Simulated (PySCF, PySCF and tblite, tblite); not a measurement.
# C5H8O3: telling isomers apart by computed NMR, part 3 of 4

PySCF and tblite. Atoms count from 0.

## 9. Shieldings, isomer B, conformer 2: PBE0/pcSseg-1 in methanol

The job: settings as JSON, then the geometry in Å.

```
{"job": {"xc": "PBE0", "basis": "pcSseg-1", "solvent": "methanol", "kind": "nmr", "pop": false}, "charge": 0, "multiplicity": 1}
C      2.238206    -0.361703     0.328715
O      1.530002    -0.284275    -0.898748
C      0.167546    -0.439962    -0.829935
O     -0.300363    -1.504535    -0.016900
C     -1.172278    -0.651855     0.734668
C     -0.674776     0.590655    -0.006761
C     -1.665961     1.359665    -0.815028
O     -2.843759     1.143748    -0.858934
H      1.959062    -1.263721     0.876869
H      2.059990     0.520191     0.952767
H      3.289641    -0.404024     0.055857
H     -0.160297    -0.544412    -1.872946
H     -2.222426    -0.882568     0.540308
H     -0.964048    -0.698310     1.805408
H     -0.048946     1.269157     0.571820
H     -1.199191     2.160894    -1.421330
```

The log of the run:

```text
coarse grid: 13648 points
cycle   1  E = -420.1978456275  dE =  1.348e+00  |g| = 9.855e-01  |ddm| = 3.512e+00
cycle   2  E = -419.8456248671  dE =  3.522e-01  |g| = 1.697e+00  |ddm| = 1.956e+00
cycle   3  E = -420.3669604901  dE = -5.213e-01  |g| = 1.823e-01  |ddm| = 1.425e+00
cycle   4  E = -420.3724333082  dE = -5.473e-03  |g| = 8.131e-02  |ddm| = 1.688e-01
cycle   5  E = -420.3735184570  dE = -1.085e-03  |g| = 1.546e-02  |ddm| = 5.543e-02
cycle   6  E = -420.3735638385  dE = -4.538e-05  |g| = 5.372e-03  |ddm| = 1.494e-02
cycle   7  E = -420.3735693665  dE = -5.528e-06  |g| = 1.066e-03  |ddm| = 3.887e-03
final grid: 132640 points
cycle   8  E = -420.4543543198  dE = -1.888e-05  |g| = 1.707e-02  |ddm| = 3.031e-02
cycle   9  E = -420.4542640278  dE =  9.029e-05  |g| = 2.826e-02  |ddm| = 2.822e-02
cycle  10  E = -420.4544055213  dE = -1.415e-04  |g| = 2.596e-03  |ddm| = 1.852e-02
cycle  11  E = -420.4544067481  dE = -1.227e-06  |g| = 3.435e-04  |ddm| = 1.683e-03
cycle  12  E = -420.4544067663  dE = -1.817e-08  |g| = 1.404e-04  |ddm| = 3.452e-04
cycle  13  E = -420.4544067704  dE = -4.071e-09  |g| = 2.090e-05  |ddm| = 1.145e-04
cycle  14  E = -420.4544067705  dE = -7.526e-11  |g| = 1.043e-05  |ddm| = 2.385e-05
converged SCF energy = -420.4544067705

GIAO shielding tensors (ppm)
atom      isotropic    diamagn.    paramagn.     s11        s22        s33       span
  0 C      138.170     246.737    -108.568    109.940    118.811    185.758     75.819
  1 O      258.794     396.164    -137.370    176.734    273.574    326.073    149.340
  2 C       80.141     245.326    -165.186     54.319     85.034    101.068     46.749
  3 O      279.962     400.757    -120.795    200.126    280.646    359.115    158.990
  4 C      124.976     247.568    -122.592     90.221    107.823    176.883     86.662
  5 C      132.197     255.317    -123.120    104.474    137.679    154.438     49.964
  6 C      -21.949     247.009    -268.958   -115.832    -51.008    100.993    216.825
  7 O     -307.776     399.204    -706.980   -900.703   -411.019    388.394   1289.098
  8 H       27.582      30.054      -2.472     23.114     26.767     32.865      9.751
  9 H       27.879      30.361      -2.482     24.232     26.316     33.088      8.856
 10 H       27.854      28.136      -0.281     23.785     26.029     33.749      9.964
 11 H       25.826      30.444      -4.618     21.815     27.000     28.665      6.850
 12 H       26.580      30.656      -4.076     23.746     24.922     31.071      7.325
 13 H       27.307      30.235      -2.928     24.469     25.209     32.242      7.773
 14 H       27.150      32.196      -5.047     24.786     26.673     29.990      5.203
 15 H       21.590      27.309      -5.719     18.971     20.226     25.574      6.602
```

It took 17 s on 1 thread of Intel Xeon 6975P-C, shared host; peak memory 1 GiB.

In short: HOMO -7.48 eV, LUMO -0.81 eV; dipole 3.97 D.

## 10. Shieldings, isomer B, conformer 3: PBE0/pcSseg-1 in methanol

The job: settings as JSON, then the geometry in Å.

```
{"job": {"xc": "PBE0", "basis": "pcSseg-1", "solvent": "methanol", "kind": "nmr", "pop": false}, "charge": 0, "multiplicity": 1}
C      2.490538     0.739655     0.211208
O      1.122634     0.881021     0.550386
C      0.289891     0.048027    -0.160761
O      0.384771    -1.330530     0.194068
C     -0.944802    -1.345919     0.714397
C     -1.167517     0.130102     0.343242
C     -2.191075     0.400293    -0.712560
O     -2.989633     1.290686    -0.686828
H      3.031517     1.435263     0.847517
H      2.654857     0.990773    -0.842445
H      2.829212    -0.282663     0.396797
H      0.435597     0.173640    -1.249015
H     -1.573270    -2.061797     0.178023
H     -0.960740    -1.558414     1.785066
H     -1.272742     0.813792     1.184307
H     -2.146835    -0.314985    -1.558550
```

The log of the run:

```text
coarse grid: 13648 points
cycle   1  E = -420.1928639195  dE =  1.354e+00  |g| = 9.993e-01  |ddm| = 3.491e+00
cycle   2  E = -419.8263415219  dE =  3.665e-01  |g| = 1.728e+00  |ddm| = 1.934e+00
cycle   3  E = -420.3671987315  dE = -5.409e-01  |g| = 1.823e-01  |ddm| = 1.393e+00
cycle   4  E = -420.3726017199  dE = -5.403e-03  |g| = 8.369e-02  |ddm| = 1.713e-01
cycle   5  E = -420.3737636565  dE = -1.162e-03  |g| = 1.453e-02  |ddm| = 5.530e-02
cycle   6  E = -420.3738039122  dE = -4.026e-05  |g| = 5.098e-03  |ddm| = 1.345e-02
cycle   7  E = -420.3738087805  dE = -4.868e-06  |g| = 1.216e-03  |ddm| = 3.699e-03
final grid: 132640 points
cycle   8  E = -420.4542241362  dE = -1.372e-05  |g| = 1.708e-02  |ddm| = 3.119e-02
cycle   9  E = -420.4541314009  dE =  9.274e-05  |g| = 2.850e-02  |ddm| = 2.728e-02
cycle  10  E = -420.4542755454  dE = -1.441e-04  |g| = 2.696e-03  |ddm| = 1.816e-02
cycle  11  E = -420.4542768593  dE = -1.314e-06  |g| = 3.412e-04  |ddm| = 1.682e-03
cycle  12  E = -420.4542768782  dE = -1.892e-08  |g| = 1.255e-04  |ddm| = 3.221e-04
cycle  13  E = -420.4542768814  dE = -3.205e-09  |g| = 2.626e-05  |ddm| = 1.020e-04
cycle  14  E = -420.4542768815  dE = -1.078e-10  |g| = 1.222e-05  |ddm| = 2.699e-05
converged SCF energy = -420.4542768815

GIAO shielding tensors (ppm)
atom      isotropic    diamagn.    paramagn.     s11        s22        s33       span
  0 C      130.886     244.719    -113.833     96.170    112.274    184.214     88.045
  1 O      256.507     399.025    -142.518    189.073    268.495    311.954    122.881
  2 C       81.294     245.427    -164.133     55.548     90.166     98.168     42.620
  3 O      268.234     400.797    -132.563    196.359    256.627    351.716    155.358
  4 C      120.067     246.342    -126.275     87.864    101.698    170.640     82.776
  5 C      129.484     252.373    -122.888    106.542    131.782    150.129     43.587
  6 C      -23.061     248.362    -271.423   -105.685    -51.068     87.570    193.255
  7 O     -330.484     397.392    -727.876   -936.043   -405.511    350.102   1286.145
  8 H       27.799      27.993      -0.194     23.860     25.693     33.844      9.983
  9 H       28.353      28.674      -0.321     24.727     25.934     34.398      9.671
 10 H       27.901      29.192      -1.291     23.458     26.523     33.723     10.265
 11 H       26.017      31.740      -5.723     22.100     27.270     28.681      6.581
 12 H       26.577      28.967      -2.391     23.804     24.794     31.132      7.328
 13 H       26.685      29.067      -2.383     23.845     24.379     31.829      7.984
 14 H       28.423      32.327      -3.905     25.627     28.419     31.221      5.594
 15 H       21.337      27.988      -6.651     19.461     19.958     24.591      5.130
```

Run time: 17 s. Hardware: 1 thread of Intel Xeon 6975P-C, shared host; peak memory 0.9 GiB.

This run: HOMO -7.65 eV, LUMO -0.94 eV; dipole 2.62 D.

## 11. The ensemble, isomer B: properties at PBE0/pcSseg-1 in methanol

The job: settings as JSON, then the geometry in Å.

```
{"job": {"study": "conf", "smiles": "CO[C@H]1OC[C@@H]1C=O", "search": {"seed": 9289, "n_embed": 90, "ff_keep": 18, "window": 2.5, "nmax": 6, "temps": [250, 298.15, 350], "t_ref": 298.15, "order": 0.001}, "level": {"nmr": {"xc": "PBE0", "basis": "pcSseg-1", "solvent": "methanol"}}, "kind": "conf"}, "charge": 0, "multiplicity": 1}
C      2.413219    -0.647170    -0.590942
O      1.386598    -0.528237     0.377614
C      0.272057     0.141822    -0.080409
O     -0.501109    -0.569925    -1.039376
C     -1.637343    -0.646956    -0.170748
C     -0.887811     0.103715     0.934835
C     -1.419833     1.438284     1.353366
O     -2.498770     1.874336     1.074140
H      3.212279    -1.209409    -0.114378
H      2.776888     0.341838    -0.890840
H      2.049593    -1.180857    -1.472304
H      0.544361     1.140843    -0.468608
H     -2.491321    -0.100480    -0.578165
H     -1.912888    -1.679654     0.049270
H     -0.619813    -0.489781     1.809218
H     -0.693705     2.020573     1.954405
```

The log of the run:

```text
conformer  sym    E(xTB)   E(DFT)   G(298.15 K)  weight  dipole/D
    1     C1      0.000    0.000    0.000   0.5769    2.974
    2     C1      0.201    0.268    0.491   0.2519    3.968
    3     C1      0.718    0.763    0.720   0.1712    2.620

mean shielding (ppm) by class
class atoms           250 K   298.15 K      350 K
  0 C  0            132.606     132.69    132.746
  1 O  1            254.684     254.87    255.015
  2 C  2             79.767     79.838     79.897
  3 O  3            275.646     275.47    275.308
  4 C  4            122.433    122.409    122.381
  5 C  5            129.813    129.865    129.903
  6 C  6            -21.731     -21.79    -21.839
  7 O  7           -311.702   -312.342   -312.894
  8 H  8,9,10        27.951     27.949     27.947
  9 H  11            26.025     26.019     26.014
 10 H  12             26.56     26.562     26.562
 11 H  13            27.069      27.06     27.052
 12 H  14            27.765     27.774     27.784
 13 H  15            21.525     21.519     21.514
```

The search (ETKDG and KDG, MMFF94s, GFN2-xTB) embedded 90 structures, kept 7 distinct ones after the force field and 5 after xTB; 3 were carried on (window 2.5 kcal/mol at the search's own energies). Energies: PBE0/pcSseg-1 in methanol with D3(BJ).

The conformers at 298 K:

```
no.  group  mirror pair  ΔE xTB  ΔE DFT    ΔG  weight (%)  μ (D)  C0–O1–C2–O3 (°)  C2–C5–C6–O7 (°)     A, B, C (GHz)
  1     C1           no    0.00    0.00  0.00        57.7   2.97               71              111  4.68, 1.27, 1.10
  2     C1           no    0.20    0.27  0.49        25.2   3.97              -45              102  4.38, 1.36, 1.20
  3     C1           no    0.72    0.76  0.72        17.1   2.62               71             -126  3.81, 1.33, 1.07
```

Energies in kcal/mol. ΔG holds xTB vibrations and rotation, symmetry numbers and mirror pairs.

Weights (%) by temperature:

```
no.  250 K  298 K  350 K
  1   61.8   57.7   54.3
  2   24.1   25.2   25.9
  3   14.1   17.1   19.7
```

Other ways of weighting, at the same temperature:

```csv
scheme,1,2,3,mean μ (D)
DFT free energy,58,25,17,3.16
"DFT energy, symmetry counted",52,33,14,3.25
DFT energy alone,52,33,14,3.25
"xTB energy, symmetry counted",50,35,15,3.27
xTB free energy,55,27,18,3.18
lowest conformer only,100,0,0,2.97
equal weights,33,33,33,3.19
conformers found from three starts alone,0,0,100,2.62
```

Shifts against references run at the same level ($^{1}$H TMS 31.69, $^{17}$O H2O 344.1, $^{13}$C TMS 187.9 ppm of shielding), by class of atoms, at 298 K:

```
      atoms                                    environment  no. 1  no. 2  no. 3  average
         C6                       aldehyde carbonyl carbon  209.2  209.8  210.9    209.6
         C2                 sp3 carbon bearing two oxygens  108.6  107.7  106.6    108.0
         C4                            sp3 CH2 bonded to O   65.9   62.9   67.8     65.4
         C5                         sp3 CH α to a carbonyl   58.9   55.7   58.4     58.0
         C0                      methyl carbon bonded to O   57.0   49.7   57.0     55.2
        H15        hydrogen on an aldehyde carbonyl carbon  10.15  10.10  10.35    10.17
        H11  hydrogen on an sp3 carbon bearing two oxygens   5.59   5.86   5.67     5.67
        H12             hydrogen on an sp3 CH2 bonded to O   5.14   5.11   5.11     5.13
        H13             hydrogen on an sp3 CH2 bonded to O   4.63   4.38   5.01     4.63
        H14          hydrogen on an sp3 CH α to a carbonyl   3.84   4.54   3.27     3.92
H8, H9, H10        hydrogen on a methyl carbon bonded to O   3.69   3.92   3.67     3.74
         O7                                aldehyde oxygen  653.1  651.9  674.6    656.5
         O1                                   ether oxygen   91.5   85.3   87.6     89.3
         O3                                   ether oxygen   68.5   64.2   75.9     68.7
```

Effective distances for nuclear Overhauser effects, ⟨r⁻⁶⟩^(−1/6) over all pairs of two classes (Å): H12···H13 1.79; H13···H14 2.49; H14···H15 2.56; H11···H15 2.83; H8···H11 2.85; H11···H14 3.04; H12···H14 3.06; H12···H15 3.19.

## 12. Shieldings, isomer B, conformer 1: B3LYP/pcSseg-1

The job: settings as JSON, then the geometry in Å.

```
{"job": {"xc": "B3LYP", "basis": "pcSseg-1", "kind": "nmr", "pop": false}, "charge": 0, "multiplicity": 1}
C      2.374939    -0.721102    -0.619935
O      1.442407    -0.384920     0.397686
C      0.306376     0.267947    -0.061816
O     -0.425266    -0.452350    -1.047924
C     -1.556301    -0.629766    -0.185732
C     -0.860087     0.133438     0.952079
C     -1.490485     1.421840     1.390005
O     -2.527405     1.837327     0.955369
H      3.188677    -1.260109    -0.133780
H      2.769909     0.181307    -1.104329
H      1.906380    -1.362266    -1.374433
H      0.543594     1.289436    -0.414068
H     -2.448277    -0.132110    -0.583405
H     -1.760469    -1.687726     0.009349
H     -0.570012    -0.467374     1.816577
H     -0.901579     1.975373     2.151436
```

The log of the run:

```text
coarse grid: 13648 points
cycle   1  E = -420.5960184526  dE =  1.299e+00  |g| = 1.119e+00  |ddm| = 3.498e+00
cycle   2  E = -419.9012449730  dE =  6.948e-01  |g| = 2.201e+00  |ddm| = 2.806e+00
cycle   3  E = -420.8069377600  dE = -9.057e-01  |g| = 2.892e-01  |ddm| = 2.213e+00
cycle   4  E = -420.8206242364  dE = -1.369e-02  |g| = 1.333e-01  |ddm| = 2.965e-01
cycle   5  E = -420.8235380256  dE = -2.914e-03  |g| = 2.384e-02  |ddm| = 9.048e-02
cycle   6  E = -420.8236490634  dE = -1.110e-04  |g| = 8.489e-03  |ddm| = 2.345e-02
cycle   7  E = -420.8236631112  dE = -1.405e-05  |g| = 2.080e-03  |ddm| = 6.853e-03
cycle   8  E = -420.8236637557  dE = -6.445e-07  |g| = 9.044e-04  |ddm| = 1.836e-03
final grid: 132640 points
cycle   9  E = -420.9196707141  dE = -3.166e-05  |g| = 9.074e-03  |ddm| = 2.133e-02
cycle  10  E = -420.9196396143  dE =  3.110e-05  |g| = 1.586e-02  |ddm| = 1.540e-02
cycle  11  E = -420.9196856476  dE = -4.603e-05  |g| = 2.495e-03  |ddm| = 1.112e-02
cycle  12  E = -420.9196868286  dE = -1.181e-06  |g| = 3.418e-04  |ddm| = 1.801e-03
cycle  13  E = -420.9196868457  dE = -1.709e-08  |g| = 1.489e-04  |ddm| = 3.457e-04
cycle  14  E = -420.9196868499  dE = -4.286e-09  |g| = 2.028e-05  |ddm| = 1.223e-04
cycle  15  E = -420.9196868500  dE = -7.503e-11  |g| = 8.279e-06  |ddm| = 2.612e-05
converged SCF energy = -420.9196868500

GIAO shielding tensors (ppm)
atom      isotropic    diamagn.    paramagn.     s11        s22        s33       span
  0 C      126.305     243.404    -117.099     94.517    106.880    177.519     83.002
  1 O      241.292     399.315    -158.023    187.172    231.304    305.399    118.227
  2 C       71.603     244.381    -172.779     47.383     78.347     89.078     41.695
  3 O      266.357     400.058    -133.701    196.198    256.687    346.185    149.987
  4 C      115.453     246.638    -131.185     81.295     97.050    168.014     86.719
  5 C      120.792     255.129    -134.337    104.826    125.595    131.955     27.130
  6 C      -20.543     247.014    -267.557   -119.887    -33.781     92.040    211.927
  7 O     -368.364     398.424    -766.788  -1012.979   -467.909    375.795   1388.774
  8 H       28.050      28.261      -0.211     24.459     26.031     33.660      9.200
  9 H       28.703      28.951      -0.249     25.096     26.201     34.811      9.715
 10 H       27.744      29.769      -2.025     23.236     26.915     33.081      9.845
 11 H       26.268      31.793      -5.525     22.588     27.354     28.862      6.273
 12 H       26.340      30.327      -3.987     23.608     24.838     30.575      6.967
 13 H       27.332      30.186      -2.854     24.486     25.154     32.357      7.870
 14 H       28.233      32.352      -4.119     26.696     26.862     31.140      4.444
 15 H       21.581      27.326      -5.745     19.183     20.424     25.135      5.951
```

It took 17 s on 1 thread of Intel Xeon 6975P-C, shared host; peak memory 0.9 GiB.

Key values: HOMO -7.43 eV, LUMO -1.27 eV; dipole 2.24 D.

## 13. Shieldings, isomer B, conformer 2: B3LYP/pcSseg-1

The job: settings as JSON, then the geometry in Å.

```
{"job": {"xc": "B3LYP", "basis": "pcSseg-1", "kind": "nmr", "pop": false}, "charge": 0, "multiplicity": 1}
C      2.248753    -0.421309     0.335113
O      1.528261    -0.249654    -0.876959
C      0.165055    -0.434491    -0.838068
O     -0.291867    -1.470231     0.021823
C     -1.157805    -0.594057     0.752449
C     -0.672328     0.629554    -0.037907
C     -1.694550     1.362917    -0.846394
O     -2.840284     1.018766    -0.940876
H      2.080070    -1.421001     0.748473
H      1.966007     0.331449     1.081470
H      3.303406    -0.300703     0.084937
H     -0.167180    -0.584590    -1.876683
H     -2.212763    -0.840025     0.583341
H     -0.930058    -0.593355     1.823390
H     -0.035885     1.324482     0.511881
H     -1.296431     2.251191    -1.380160
```

The log of the run:

```text
coarse grid: 13648 points
cycle   1  E = -420.5940566580  dE =  1.310e+00  |g| = 1.118e+00  |ddm| = 3.512e+00
cycle   2  E = -419.8890789285  dE =  7.050e-01  |g| = 2.209e+00  |ddm| = 2.997e+00
cycle   3  E = -420.8034623910  dE = -9.144e-01  |g| = 2.983e-01  |ddm| = 2.392e+00
cycle   4  E = -420.8183908352  dE = -1.493e-02  |g| = 1.322e-01  |ddm| = 3.048e-01
cycle   5  E = -420.8211990190  dE = -2.808e-03  |g| = 2.730e-02  |ddm| = 9.384e-02
cycle   6  E = -420.8213444216  dE = -1.454e-04  |g| = 9.338e-03  |ddm| = 2.737e-02
cycle   7  E = -420.8213615614  dE = -1.714e-05  |g| = 1.983e-03  |ddm| = 7.429e-03
cycle   8  E = -420.8213621648  dE = -6.034e-07  |g| = 9.004e-04  |ddm| = 1.989e-03
final grid: 132640 points
cycle   9  E = -420.9177621354  dE = -3.808e-05  |g| = 9.001e-03  |ddm| = 2.598e-02
cycle  10  E = -420.9177339245  dE =  2.821e-05  |g| = 1.531e-02  |ddm| = 1.556e-02
cycle  11  E = -420.9177770420  dE = -4.312e-05  |g| = 2.409e-03  |ddm| = 1.101e-02
cycle  12  E = -420.9177781229  dE = -1.081e-06  |g| = 3.946e-04  |ddm| = 1.919e-03
cycle  13  E = -420.9177781460  dE = -2.305e-08  |g| = 1.696e-04  |ddm| = 3.994e-04
cycle  14  E = -420.9177781515  dE = -5.553e-09  |g| = 2.530e-05  |ddm| = 1.492e-04
cycle  15  E = -420.9177781517  dE = -1.179e-10  |g| = 9.940e-06  |ddm| = 3.310e-05
converged SCF energy = -420.9177781517

GIAO shielding tensors (ppm)
atom      isotropic    diamagn.    paramagn.     s11        s22        s33       span
  0 C      131.126     244.856    -113.730    104.746    110.540    178.091     73.345
  1 O      245.515     396.047    -150.532    164.690    250.101    321.754    157.064
  2 C       71.298     245.041    -173.743     47.120     76.044     90.730     43.610
  3 O      266.577     400.287    -133.711    199.195    256.503    344.032    144.837
  4 C      118.450     247.352    -128.903     83.526    104.493    167.330     83.804
  5 C      123.594     255.736    -132.142     97.143    131.511    142.130     44.987
  6 C      -21.074     246.634    -267.708   -121.806    -35.102     93.686    215.492
  7 O     -367.267     398.726    -765.993  -1012.112   -465.814    376.126   1388.238
  8 H       27.563      29.781      -2.217     23.307     26.441     32.942      9.635
  9 H       28.249      31.226      -2.976     24.896     26.797     33.055      8.160
 10 H       28.002      28.190      -0.188     24.252     26.288     33.464      9.211
 11 H       25.994      30.595      -4.601     22.303     27.155     28.523      6.220
 12 H       26.411      30.561      -4.150     23.743     24.835     30.654      6.912
 13 H       27.636      30.867      -3.230     25.000     25.609     32.300      7.300
 14 H       27.816      33.427      -5.611     25.776     26.876     30.796      5.019
 15 H       21.642      27.447      -5.805     19.274     20.279     25.373      6.099
```

It took 17 s on 1 thread of Intel Xeon 6975P-C, shared host; peak memory 0.9 GiB.

In short: HOMO -7.24 eV, LUMO -1.28 eV; dipole 3.07 D.

(Part 3 of 4 ends here.)
